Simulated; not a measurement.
# BaCaGe2: a trial structure relaxed, part 3 of 4

Where does this trial cell of BaCaGe2 go when cell and atoms are let free?

DFT PBE, scalar-relativistic, plane waves, PAW. Earlier steps stand in the parts before.

## (4) Final relaxation

The end of the coarse run is made exact in the group found at a tolerance of 0.06 Å and reduced to its primitive cell.

File input.yaml:

```yaml
crystal:
  lattice:
    - [3.9001948297, 0.0, 0.0]
    - [0.0, 3.9001948297, 0.0]
    - [0.0, 0.0, 7.3685062367]
  atoms:
    - { symbol: Ba, position: [0.0, 0.0, 0.0] }
    - { symbol: Ca, position: [0.0, 0.0, 0.5] }
    - { symbol: Ge, position: [0.5, 0.5, 0.2989748101] }
    - { symbol: Ge, position: [0.5, 0.5, 0.7010251899] }
basis:
  ecutwfc: 420
kpoints:
  mp_grid: { grid: [12, 12, 6] }
hamiltonian:
  xc: pbe
scf:
  occupations: { method: gaussian, width: 0.1 }
output:
  forces: true
  stress: true
  eigenvalues: true
  write_density: true
  write_potential: true
  elf: true
  volumetric_format: npy
relax:
  adjacent_minimum: "off"
  f_tol: 0.01
  max_steps: 80
  cell: { stress_tol: 0.05 }
```

On the command line:

```bash
> dft run input.yaml --threads 1 --pin off --max-ram 2048MiB --backend cpu --events-out ev --progress --plain --runs-dir out
```

Standard output:

```text
Warning: RAYON_NUM_THREADS=1 ignored (pool sized by the plan → 1); use --threads N
Engine: dft, aarch64-unknown-linux-gnu
Pseudopotentials: kind: paw
Pseudopotential: Ba, paw, valence charge 10, recommended cutoff 420 eV (normal), Ba.paw
Pseudopotential: Ca, paw, valence charge 10, recommended cutoff 420 eV (normal), Ca.paw
Pseudopotential: Ge, paw, valence charge 14, recommended cutoff 420 eV (normal), Ge.paw
Functional definition: PBE
  parameter kappa = 0.804
  parameter beta = 0.06672455060314922
  exchange = pbe_x(kappa = kappa, mu = beta*pi^2/3)
  correlation = pbe_c(beta = beta)
Crystal: 4 atoms, lattice volume = 112.086 Å³
Basis set: ecut = 420 eV, 2185 PW (Γ), exchange–correlation on 54×54×100 points (8 copies of the dense FFT grid, shifted against one another)
Bands: 29, of which v1, the nominal top of the filled ones, is band 24 counted from 1 (23 counted from 0)
Symmetry: 16 space group operations
Space group: P4/mmm (ITA 123), of the structure as read, at distance tolerance 4.8e-5 Å
k-points: 112 of 864
Non-local potential: Ba, projectors of the file, l = 0: 3, l = 1: 2, l = 2: 2, l = 3: 2
Non-local potential: Ca, projectors of the file, l = 0: 3, l = 1: 2, l = 2: 2
Non-local potential: Ge, projectors of the file, l = 0: 2, l = 1: 2, l = 2: 3, l = 3: 1
PAW form: soft (Blöchl's): semilocal exchange-correlation on the pseudo side does not see the compensation charge
PAW one-centre angular grid: Ba, 194 points (default); XC on 64 Gauss nodes
PAW one-centre angular grid: Ca, 110 points (default); XC on 64 Gauss nodes
PAW one-centre angular grid: Ge, 590 points (default); XC on 64 Gauss nodes
Initial density: superposition of atomic densities (neutral atoms: chi_scale 0, normalization atom), corrected by the library's trained network
Initial wavefunctions: pseudopotential atomic-orbital guess
Functional: x = pbe(κ = 0.804, μ = 0.2195149727645171), c = pbe(β = 0.06672455060314922)
SCF iter   1: F=—  HF=-16358.253601 eV  |F-HF|=—  |Δ(HF+E_count)|=         —  Δρ=2.18e-3  dr2=3.45e-2  ethr=1.77e-3  ⟨swp⟩=8.3  Hψ=15970  notcnv=0
preconditioner: auto → Kerker (q_TF=auto, 2.369 Å⁻¹)  [metal: Δε(μ)=0.001 eV  Ē_g=8.701 eV  σ=0.100 eV  W_gap=0.00  n_scr=28 (ndim 8)  ℏωp=14.9 eV  f_vac=0.000  D(μ)=3.91/eV (n_scr^D=36)]
SCF iter   2: F=—  HF=-16358.251216 eV  |F-HF|=—  |Δ(HF+E_count)|=   2.39e-3  Δρ=1.33e-3  dr2=1.33e-2  ethr=7.19e-5  ⟨swp⟩=1.0  Hψ=4147  notcnv=0  defer=1
SCF iter   3: F=—  HF=-16358.249258 eV  |F-HF|=—  |Δ(HF+E_count)|=   1.96e-3  Δρ=2.62e-4  dr2=4.52e-4  ethr=2.76e-5  ⟨swp⟩=2.0  Hψ=3588  notcnv=0  defer=1
SCF iter   4: F=—  HF=-16358.249212 eV  |F-HF|=—  |Δ(HF+E_count)|=   4.60e-5  Δρ=1.14e-4  dr2=1.83e-5  ethr=9.42e-7  ⟨swp⟩=2.0  Hψ=4585  notcnv=0  defer=1
SCF iter   5: F=—  HF=-16358.249151 eV  |F-HF|=—  |Δ(HF+E_count)|=   6.10e-5  Δρ=5.90e-5  dr2=4.10e-6  ethr=3.81e-8  ⟨swp⟩=2.0  Hψ=5813  notcnv=0  defer=1
SCF iter   6: F=—  HF=-16358.249147 eV  |F-HF|=—  |Δ(HF+E_count)|=   3.61e-6  Δρ=1.81e-5  dr2=4.46e-7  ethr=8.55e-9  ⟨swp⟩=2.0  Hψ=5666  notcnv=0  defer=1
SCF iter   7: F=-16358.249147 eV  HF=-16358.249147 eV  |F-HF|=4.94e-8  |Δ(HF+E_count)|=   5.96e-8  Δρ=4.16e-6  dr2=7.79e-8  ethr=2.08e-10  ⟨swp⟩=11.4  Hψ=26137  notcnv=0
SCF 1 converged in 7 iterations: F = -16358.249147 eV  dr2 = 7.79e-8
relax step   1: F+E_penalty+E_count = -16358.24914692 eV  Δ(F+E_penalty+E_count) = +0.000e0 eV  max|allowed force component| = 3.119e-1 eV/Å  Δτ_max = 0.0000 Å  P = -0.007 GPa  Ω = 112.086 Å³  (7 SCF iters, dr2 threshold 1.00e-7 eV, accepted)
Crystal: 4 atoms, lattice volume = 113.002 Å³
Basis set: ecut = 420 eV, 2193 PW (Γ), exchange–correlation on 54×54×100 points (8 copies of the dense FFT grid, shifted against one another)
Initial density: handed on by an earlier stage of this run
Initial wavefunctions: those handed on with the density
iter 1 solved again at ethr=8.47e-5 eV; its pass at ethr=3.10e-3 eV (dr2=4.06e-2 eV) is discarded
SCF iter   1: F=—  HF=-16358.316160 eV  |F-HF|=—  |Δ(HF+E_count)|=         —  Δρ=3.75e-3  dr2=4.03e-2  ethr=8.47e-5  ⟨swp⟩=1.3  Hψ=18188  notcnv=0
preconditioner: auto → Kerker (q_TF=auto, 2.365 Å⁻¹)  [metal: Δε(μ)=0.013 eV  Ē_g=8.732 eV  σ=0.100 eV  W_gap=0.07  n_scr=28 (ndim 8)  ℏωp=14.8 eV  f_vac=0.000  D(μ)=3.74/eV (n_scr^D=36)]
SCF iter   2: F=—  HF=-16358.311502 eV  |F-HF|=—  |Δ(HF+E_count)|=   4.66e-3  Δρ=2.20e-3  dr2=1.82e-2  ethr=8.39e-5  ⟨swp⟩=1.1  Hψ=3255  notcnv=0
SCF iter   3: F=—  HF=-16358.308163 eV  |F-HF|=—  |Δ(HF+E_count)|=   3.34e-3  Δρ=4.62e-4  dr2=5.22e-4  ethr=3.79e-5  ⟨swp⟩=2.0  Hψ=4275  notcnv=0
SCF iter   4: F=—  HF=-16358.308091 eV  |F-HF|=—  |Δ(HF+E_count)|=   7.23e-5  Δρ=2.39e-4  dr2=1.04e-4  ethr=1.09e-6  ⟨swp⟩=2.0  Hψ=5808  notcnv=0
SCF iter   5: F=—  HF=-16358.307960 eV  |F-HF|=—  |Δ(HF+E_count)|=   1.32e-4  Δρ=7.79e-5  dr2=1.52e-5  ethr=2.16e-7  ⟨swp⟩=2.0  Hψ=5746  notcnv=0
SCF iter   6: F=—  HF=-16358.307960 eV  |F-HF|=—  |Δ(HF+E_count)|=   3.44e-7  Δρ=1.77e-5  dr2=6.76e-7  ethr=3.16e-8  ⟨swp⟩=2.0  Hψ=4624  notcnv=0
SCF iter   7: F=-16358.307960 eV  HF=-16358.307960 eV  |F-HF|=8.24e-9  |Δ(HF+E_count)|=   5.79e-8  Δρ=4.98e-6  dr2=5.19e-8  ethr=8.33e-10  ⟨swp⟩=11.6  Hψ=28532  notcnv=0
SCF 2 converged in 7 iterations: F = -16358.307960 eV  dr2 = 5.19e-8
  Residual-converged pass: ⟨swp⟩=1.0  Hψ=3699  notcnv=0  max |occ|·‖R‖ = 7.0e-9 eV (tolerance 1.0e-8 eV)  dr2=5.19e-8  dr2_onsite=5.91e-9  max |Δocc| = 1.6e-10
relax step   2: F+E_penalty+E_count = -16358.30795996 eV  Δ(F+E_penalty+E_count) = -5.881e-2 eV  max|allowed force component| = 3.607e-1 eV/Å  Δτ_max = 0.0487 Å  P = -0.209 GPa  Ω = 113.002 Å³  energy of the carried Pulay correction = -6.835e-5 eV  (7 SCF iters, dr2 threshold 4.00e-7 eV, accepted)
Crystal: 4 atoms, lattice volume = 114.711 Å³
Basis set: ecut = 420 eV, 2239 PW (Γ), exchange–correlation on 54×54×100 points (8 copies of the dense FFT grid, shifted against one another)
iter 1 solved again at ethr=4.67e-4 eV; its pass at ethr=3.10e-3 eV (dr2=2.24e-1 eV) is discarded
SCF iter   1: F=—  HF=-16358.347796 eV  |F-HF|=—  |Δ(HF+E_count)|=         —  Δρ=1.17e-2  dr2=2.26e-1  ethr=4.67e-4  ⟨swp⟩=1.5  Hψ=21702  notcnv=0
preconditioner: auto → Kerker (q_TF=auto, 2.360 Å⁻¹)  [metal: Δε(μ)=0.023 eV  Ē_g=8.996 eV  σ=0.100 eV  W_gap=0.13  n_scr=20 (ndim 8)  ℏωp=14.7 eV  f_vac=0.000  D(μ)=1.62/eV (n_scr^D=6)]
SCF iter   2: F=—  HF=-16358.316435 eV  |F-HF|=—  |Δ(HF+E_count)|=   3.14e-2  Δρ=6.86e-3  dr2=1.03e-1  ethr=4.67e-4  ⟨swp⟩=2.0  Hψ=4692  notcnv=0
SCF iter   3: F=—  HF=-16358.292718 eV  |F-HF|=—  |Δ(HF+E_count)|=   2.37e-2  Δρ=1.21e-3  dr2=3.72e-3  ethr=2.14e-4  ⟨swp⟩=3.1  Hψ=5857  notcnv=0
SCF iter   4: F=—  HF=-16358.292906 eV  |F-HF|=—  |Δ(HF+E_count)|=   1.89e-4  Δρ=5.94e-4  dr2=7.42e-4  ethr=7.74e-6  ⟨swp⟩=2.2  Hψ=5881  notcnv=0
SCF iter   5: F=—  HF=-16358.292634 eV  |F-HF|=—  |Δ(HF+E_count)|=   2.72e-4  Δρ=1.87e-4  dr2=1.60e-4  ethr=1.55e-6  ⟨swp⟩=2.6  Hψ=6123  notcnv=0
SCF iter   6: F=—  HF=-16358.292538 eV  |F-HF|=—  |Δ(HF+E_count)|=   9.56e-5  Δρ=9.66e-5  dr2=1.19e-5  ethr=3.33e-7  ⟨swp⟩=2.0  Hψ=5843  notcnv=0
SCF iter   7: F=—  HF=-16358.292535 eV  |F-HF|=—  |Δ(HF+E_count)|=   3.09e-6  Δρ=2.65e-5  dr2=1.17e-6  ethr=2.48e-8  ⟨swp⟩=2.7  Hψ=6165  notcnv=0
SCF iter   8: F=-16358.292535 eV  HF=-16358.292535 eV  |F-HF|=6.56e-8  |Δ(HF+E_count)|=   1.28e-7  Δρ=7.42e-6  dr2=1.40e-7  ethr=8.33e-10  ⟨swp⟩=14.2  Hψ=36105  notcnv=0
the search or the solves at the SCF's close seem to have found levels that the self-consistency loop had missed (the run counts 1). By its estimate they hold under 1e-12 electrons; where the run keeps them, the occupations were computed again with them
SCF 3 converged in 8 iterations: F = -16358.292535 eV  dr2 = 1.40e-7
  Residual-converged pass: ⟨swp⟩=1.1  Hψ=3722  notcnv=0  max |occ|·‖R‖ = 7.1e-9 eV (tolerance 1.0e-8 eV)  dr2=1.40e-7  dr2_onsite=1.36e-8  max |Δocc| = 1.6e-10
relax step   3: F+E_penalty+E_count = -16358.29253499 eV  Δ(F+E_penalty+E_count) = +1.542e-2 eV  max|allowed force component| = 1.313e0 eV/Å  Δτ_max = 0.1949 Å  P = +1.281 GPa  Ω = 114.711 Å³  energy of the carried Pulay correction = -1.944e-4 eV  (8 SCF iters, dr2 threshold 4.00e-7 eV, rejected (line search))
[... 17 lines left out ...]
relax step   4: F+E_penalty+E_count = -16358.37601339 eV  Δ(F+E_penalty+E_count) = -6.805e-2 eV  max|allowed force component| = 3.838e-1 eV/Å  Δτ_max = 0.0384 Å  P = -0.283 GPa  Ω = 113.844 Å³  energy of the carried Pulay correction = -1.307e-4 eV  (11 SCF iters, accepted)
[... 13 lines left out ...]
relax step   5: F+E_penalty+E_count = -16358.39131442 eV  Δ(F+E_penalty+E_count) = -1.530e-2 eV  max|allowed force component| = 3.895e-1 eV/Å  Δτ_max = 0.0974 Å  P = +0.394 GPa  Ω = 114.395 Å³  energy of the carried Pulay correction = -1.712e-4 eV  (7 SCF iters, dr2 threshold 4.00e-7 eV, accepted)
[... 10 lines left out ...]
relax step   6: F+E_penalty+E_count = -16358.40831324 eV  Δ(F+E_penalty+E_count) = -1.700e-2 eV  max|allowed force component| = 3.283e-2 eV/Å  Δτ_max = 0.0305 Å  P = -0.002 GPa  Ω = 114.452 Å³  energy of the carried Pulay correction = -1.754e-4 eV  (6 SCF iters, dr2 threshold 4.00e-7 eV, accepted)
[... 10 lines left out ...]
relax step   7: F+E_penalty+E_count = -16358.40847380 eV  Δ(F+E_penalty+E_count) = -1.606e-4 eV  max|allowed force component| = 3.315e-3 eV/Å  Δτ_max = 0.0049 Å  P = +0.031 GPa  Ω = 114.217 Å³  energy of the carried Pulay correction = -1.581e-4 eV  (6 SCF iters, dr2 threshold 6.74e-8 eV, accepted)
Basis set: ecut = 420 eV, 2239 PW (Γ), exchange–correlation on 54×54×96 points (8 copies of the dense FFT grid, shifted against one another)
Initial wavefunctions: pseudopotential atomic-orbital guess (no wavefunctions were taken with the density)
iter 1 solved again at ethr=4.54e-7 eV; its pass at ethr=3.10e-3 eV (dr2=2.18e-4 eV) is discarded
SCF iter   1: F=—  HF=-16358.399999 eV  |F-HF|=—  |Δ(HF+E_count)|=         —  Δρ=9.95e-4  dr2=2.69e-5  ethr=4.54e-7  ⟨swp⟩=3.0  Hψ=23643  notcnv=0
preconditioner: auto → Kerker (q_TF=auto, 2.361 Å⁻¹)  [metal: Δε(μ)=0.026 eV  Ē_g=8.867 eV  σ=0.100 eV  W_gap=0.15  n_scr=20 (ndim 8)  ℏωp=14.7 eV  f_vac=0.000  D(μ)=1.88/eV (n_scr^D=6)]
SCF iter   2: F=—  HF=-16358.406188 eV  |F-HF|=—  |Δ(HF+E_count)|=   6.19e-3  Δρ=5.04e-4  dr2=6.24e-6  ethr=5.60e-8  ⟨swp⟩=2.0  Hψ=4200  notcnv=0
SCF iter   3: F=—  HF=-16358.408714 eV  |F-HF|=—  |Δ(HF+E_count)|=   2.53e-3  Δρ=3.65e-5  dr2=1.07e-7  ethr=1.30e-8  ⟨swp⟩=2.6  Hψ=5682  notcnv=0
SCF iter   4: F=—  HF=-16358.408726 eV  |F-HF|=—  |Δ(HF+E_count)|=   1.17e-5  Δρ=7.16e-6  dr2=4.81e-8  ethr=2.23e-10  ⟨swp⟩=2.0  Hψ=5731  notcnv=0
SCF iter   5: F=—  HF=-16358.408726 eV  |F-HF|=—  |Δ(HF+E_count)|=   2.00e-7  Δρ=3.46e-6  dr2=1.79e-8  ethr=1.00e-10  ⟨swp⟩=2.0  Hψ=4948  notcnv=0
SCF iter   6: F=—  HF=-16358.408726 eV  |F-HF|=—  |Δ(HF+E_count)|=   3.81e-8  Δρ=9.60e-7  dr2=1.94e-9  ethr=3.73e-11  ⟨swp⟩=2.0  Hψ=5710  notcnv=0
SCF iter   7: F=—  HF=-16358.408726 eV  |F-HF|=—  |Δ(HF+E_count)|=   1.75e-9  Δρ=2.27e-7  dr2=1.54e-10  ethr=4.04e-12  ⟨swp⟩=2.8  Hψ=5227  notcnv=0
SCF iter   8: F=-16358.408726 eV  HF=-16358.408726 eV  |F-HF|=3.64e-12  |Δ(HF+E_count)|=  2.55e-11  Δρ=4.53e-8  dr2=8.62e-12  ethr=1.00e-12  ⟨swp⟩=6.0  Hψ=15802  notcnv=0
SCF 8 converged in 8 iterations: F = -16358.408726 eV  dr2 = 8.62e-12
relax step   8: F+E_penalty+E_count = -16358.40872613 eV  Δ(F+E_penalty+E_count) = -2.523e-4 eV  max|allowed force component| = 3.328e-3 eV/Å  Δτ_max = 0.0000 Å  P = +0.036 GPa  Ω = 114.217 Å³  stress off target by 4.16e-2 GPa  SCF on the basis re-selected at this cell (its energy is not comparable with the rows above)  (8 SCF iters)
basis re-selected at this cell: Δ(F+E_penalty+E_count) = -2.523e-4 eV, ΔP = +0.005 GPa vs the last step (what re-selecting the basis moved, of the pressure what is left beyond the Pulay correction that the steps carried, after the strain that the cell walked since its last selection, with what the two solves' SCF thresholds leave and, on support functions, any second-order correction that the steps lacked; it is no measure of the basis error at this ecutwfc). The dense FFT grid was sized anew with the basis: this SCF ran on 27×27×48 points, the steps before it on 27×27×50, so part of this shift can come from that change (see relax.cell in the input reference). This SCF's stress stands 4.16e-2 GPa from its target on what of the cell is left free (relax.cell.stress_tol is 5.00e-2 GPa) and its largest allowed force component is 3.33e-3 eV/Å (relax.f_tol is 1.00e-2 eV/Å): within both
SCF converged after 8 iterations
Free energy (F): -16358.408726 eV
Harris-Foulkes:  -16358.408726 eV  (|F-HF|=3.64e-12)
Internal energy: -16358.399324 eV  (E = F + TS)
E sigma→0 (E₀):  -16358.404025 eV
Entropy (-TS):   -0.009402 eV (-2.351 meV/atom)
Fermi energy:    8.557825 eV
--- Per-component energies (eV) ---
  E_band       = -455.068133
  E_kinetic    = 669.146756
  E_local      = -6349.406696  (includes V_loc(G=0)·N_el)
  E_nonlocal   = 954.563124
  E_hartree    = 2714.314207
  E_xc         = -456.844029
  E_vxc        = -436.530062  (∫ρ·V_xc dr)
  E_paw        = -10121.255026  (= ΣΔE_a)
  E_vpaw       = -721.470412  (= ΣTr[D̂ρ^β])
  E_aug_tail   = 0.000601  (compensation charges beyond the density's cutoff)
  E_ewald      = -3768.918261
  E_smearing   = -0.009402  (= −TS)
  E_closure    = -0.000000  (closes the sum)
  Σ components = -16358.408726   (vs F -16358.408726, Δ=0.00e0)
--- Forces (eV/Å), atoms counted from 1 ---
  atom   1  Ba     0.00000000     0.00000000     0.00000000
  atom   2  Ca     0.00000000     0.00000000     0.00000000
  atom   3  Ge    -0.00000000    -0.00000000     0.00332839
  atom   4  Ge     0.00000000     0.00000000    -0.00332839
  max |Σ_I F_I| component: 2.47e-31 eV/Å
--- Stress (GPa, compression-positive) ---
        0.033355      -0.000000      -0.000000
       -0.000000       0.033355       0.000000
       -0.000000       0.000000       0.041613
  P = ⅓ Tr σ = 0.0361 GPa (0.361 kbar)
--- Band table (eV; the first three rows and the last of 112) ---
  k-point 0: bands = ["-32.0517", "-19.7936", "-15.2942", "-15.2300", "-15.2300", "-15.1963", "-15.1888", "-15.1876", "-15.1798", "-15.1594", "-15.1594", "-15.1209", "-13.2549", "-13.0121", "-13.0121", "-5.1333", "-4.7216", "-4.7216", "-0.8893", "2.1562", "5.4896", "9.0760", "9.1075", "9.1155", "9.1155", "9.3382", "9.3382", "10.6314", "12.5943"]
  k-point 1: bands = ["-32.0517", "-19.7938", "-15.2941", "-15.2300", "-15.2300", "-15.1963", "-15.1888", "-15.1876", "-15.1798", "-15.1595", "-15.1595", "-15.1211", "-13.2530", "-13.0121", "-13.0121", "-5.1465", "-4.7217", "-4.7217", "-0.8311", "1.9764", "5.8201", "8.9644", "8.9644", "9.1217", "9.1249", "9.5505", "9.5505", "10.5056", "11.5584"]
  k-point 2: bands = ["-32.0517", "-19.7944", "-15.2937", "-15.2298", "-15.2298", "-15.1963", "-15.1888", "-15.1876", "-15.1798", "-15.1596", "-15.1596", "-15.1214", "-13.2491", "-13.0121", "-13.0121", "-5.1725", "-4.7220", "-4.7220", "-0.7023", "1.6482", "6.5985", "8.8240", "8.8240", "8.8291", "9.2353", "9.8265", "9.8265", "10.2517", "11.1412"]
  k-point 111: bands = ["-32.0446", "-19.6986", "-15.2914", "-15.2332", "-15.2332", "-15.1987", "-15.1940", "-15.1806", "-15.1728", "-15.1607", "-15.1607", "-15.1167", "-13.2270", "-13.0695", "-13.0695", "-5.2529", "-5.2529", "-4.9511", "0.1806", "2.5483", "6.1146", "6.1146", "7.6395", "7.6395", "7.9639", "9.2294", "10.6701", "11.1438", "11.4909"]
--- Relaxed structure (7 steps of the walk, 6 accepted, 1 SCFs on fresh bases) ---
  F+E_penalty+E_count = -16358.40872613 eV   max|allowed force component| = 3.328e-3 eV/Å   (the final SCF, on the basis selected at the relaxed cell)
  cell:  # Å, volume = 114.2168 Å³
    - [4.027681465267725, -7.789557226531219e-35, -5.452643120798054e-34]
    - [1.1684335839796828e-33, 4.027681465267725, -3.359246553941588e-34]
    - [-8.461892986824278e-34, -6.346510947309657e-34, 7.040763911748097]
  atoms:
    - { symbol: Ba, position: [4.1085901228223515e-35, -8.988767241051016e-35, 2.354240357885218e-19] }
    - { symbol: Ca, position: [5.728882930222104e-35, 1.647297687523083e-34, 0.49999999999999994] }
    - { symbol: Ge, position: [0.5, 0.5, 0.3192008245535665] }
    - { symbol: Ge, position: [0.5, 0.5, 0.6807991754464334] }
```

Wall time 3.1 min (1 thread of Arm Neoverse V2, shared host); peak memory 0.58 GiB.

The steps of the relaxation:

| step | E - E(step 1) (eV/cell) | largest force component (eV/Å) | pressure (GPa) | volume (Å³) |
| --- | --- | --- | --- | --- |
| 1 | 0.0000 | 0.3119 | -0.01 | 112.09 |
| 2 | -0.0588 | 0.3607 | -0.21 | 113.00 |
| 3 | -0.0434 | 1.3126 | 1.28 | 114.71 |
| 4 | -0.1269 | 0.3838 | -0.28 | 113.84 |
| 5 | -0.1422 | 0.3895 | 0.39 | 114.40 |
| 6 | -0.1592 | 0.0328 | 0.00 | 114.45 |
| 7 | -0.1593 | 0.0033 | 0.03 | 114.22 |
| 8 | -0.1596 | 0.0033 | 0.04 | 114.22 |

Step 1 is the start. Step 8 repeats the geometry before it on a plane-wave basis chosen anew for that cell, so its energy need not be comparable with the rows above. Step 3 was tried and not accepted.

|  | before | after | change |
| --- | --- | --- | --- |
| a (Å) | 3.900 | 4.028 | +3.3 % |
| b (Å) | 3.900 | 4.028 | +3.3 % |
| c (Å) | 7.369 | 7.041 | -4.4 % |
| volume (Å³/atom) | 28.02 | 28.55 | +1.9 % |
| shortest distance (Å) | 2.963 | 2.546 | -14.1 % |
| space group (0.01 Å) | P4/mmm | P4/mmm | same |

Forces and stress were held to the start's 16 operations: a distortion of lower symmetry was not tested.

Density in a lattice plane of the grid's cell (edges 4.03 and 7.04 Å, at 0.000 of the third edge), which holds Ba and Ca.

Ten even steps from ' ' (0.03 e/Å³) to '@' (6.93 e/Å³):
```
........              ......
......                  ....
                            
                            
                            
                            
                            
::..                      ..
##**::                  ::**
@@%%==..              ..==%%
##**::                  ::**
::..                      ..
                            
                            
                            
                            
                            
......                  ....
........              ......
    ....              ....  
```
Columns run along the first of these edges and rows up along the second, over one cell in 14 and 20 even steps from the bottom left corner. Atoms in the plane (fractional): Ba at (0.00, 0.00), Ca at (0.00, 0.50).

ELF in the same plane.

Ten even steps from '0' (0.02) to '9' (0.87):
```
14997200027994
99984100014899
98741011101478
32100122210012
00011233321100
00002333332000
32000233320002
98620122210268
99950011100599
89960001000699
99950011100599
98620122210268
32000233320002
00002333332000
00011233321100
32100122210012
98741011101478
99984100014899
14997200027994
00798300038970
```
Columns run along the first of these edges and rows up along the second, over one cell in 14 and 20 even steps from the bottom left corner. Atoms in the plane (fractional): Ba at (0.00, 0.00), Ca at (0.00, 0.50).

Both are smooth fields of the valence electrons: close to the nuclei they are not physical.

Maxima of ELF outside the ion cores: 0.67 beside Ge, off the lines to its neighbours, 1.3 Å from Ge; 0.60 on the Ge–Ge line, 1.3 Å from Ge.

(Continued in part 4 of 4.)
